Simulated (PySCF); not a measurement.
# C8H8Os (Os(C2H2)4): the cost of one run

Program: PySCF 2.14.0. Level of theory: B3LYP, Os def2-SVP with ECP60, C def2-SVP, H def2-SVP; scalar-relativistic core potentials, no spin–orbit coupling. These are calculated values, not measurements.

1 further run of the same task is left out (for a known fault of the program).

## (1) Where the work starts

17 atoms, charge 0, spin multiplicity 1.

Bond lengths: Os1–C2 1.995 Å, Os1–C3 1.995 Å, Os1–C6 1.995 Å, Os1–C7 1.995 Å, Os1–C10 1.995 Å, Os1–C11 1.995 Å, Os1–C14 1.995 Å, Os1–C15 1.995 Å, C2–C3 1.260 Å, C2–H4 1.075 Å, C3–H5 1.075 Å, C6–C7 1.260 Å, C6–H8 1.075 Å, C7–H9 1.075 Å, C10–C11 1.260 Å, C10–H12 1.075 Å, C11–H13 1.075 Å, C14–C15 1.260 Å and more. Angles: C2–Os1–C3 36.8°, C2–Os1–C6 84.3°, C2–Os1–C7 95.7°, C2–Os1–C10 143.2°, C2–Os1–C11 180.0°, C2–Os1–C14 84.3°, C2–Os1–C15 95.7°, C3–Os1–C6 95.7°, C3–Os1–C7 84.3°, C3–Os1–C10 180.0°, C3–Os1–C11 143.2°, C3–Os1–C14 95.7°, C3–Os1–C15 84.3°, C6–Os1–C7 36.8°, C6–Os1–C10 84.3°, C6–Os1–C11 95.7°, C6–Os1–C14 143.2°, C6–Os1–C15 180.0° and more.

Coordinates:

```
Os    0.0000    0.0000    0.0000
C     1.8929    0.0000    0.6300
C     1.8929    0.0000   -0.6300
H     2.3129    0.0000    1.6200
H     2.3129    0.0000   -1.6200
C     0.0000    1.8929    0.6300
C     0.0000    1.8929   -0.6300
H     0.0000    2.3129    1.6200
H     0.0000    2.3129   -1.6200
C    -1.8929    0.0000    0.6300
C    -1.8929    0.0000   -0.6300
H    -2.3129    0.0000    1.6200
H    -2.3129    0.0000   -1.6200
C     0.0000   -1.8929    0.6300
C     0.0000   -1.8929   -0.6300
H     0.0000   -2.3129    1.6200
H     0.0000   -2.3129   -1.6200
```

Formal oxidation states: Os +0.

## (2) SCF at the start, singlet

Contents of run.py (the lines that set the calculation):

```python
mol = gto.M(atom='''
Os     0.00000     0.00000     0.00000
C      1.89290     0.00000     0.63000
C      1.89290     0.00000    -0.63000
H      2.31290     0.00000     1.62000
H      2.31290     0.00000    -1.62000
C      0.00000     1.89290     0.63000
C      0.00000     1.89290    -0.63000
H      0.00000     2.31290     1.62000
H      0.00000     2.31290    -1.62000
C     -1.89290     0.00000     0.63000
C     -1.89290     0.00000    -0.63000
H     -2.31290     0.00000     1.62000
H     -2.31290     0.00000    -1.62000
C      0.00000    -1.89290     0.63000
C      0.00000    -1.89290    -0.63000
H      0.00000    -2.31290     1.62000
H      0.00000    -2.31290    -1.62000''',
    basis={'Os': 'def2-SVP', 'C': 'def2-SVP', 'H': 'def2-SVP'},
    ecp={'Os': 'def2-SVP'},
    charge=0, spin=0)
mf = dft.RKS(mol, xc='B3LYP')
mf.grids.atom_grid = (50, 194)
mf = mf.density_fit()  # fitting sets: Os def2-universal-JKFIT, C def2-universal-JKFIT, H def2-universal-JKFIT
mf.conv_tol = 1e-08; mf.max_cycle = 55
mf.kernel(dm0)  # dm0: free metal ions and neutral atoms
```

The run is started by

```console
OMP_NUM_THREADS=4 python run.py
```

What time and memory should one allow on 4 threads of Intel Xeon 6975P-C (Granite Rapids), shared host?

About 49 s, with a peak of 2.5 GiB.
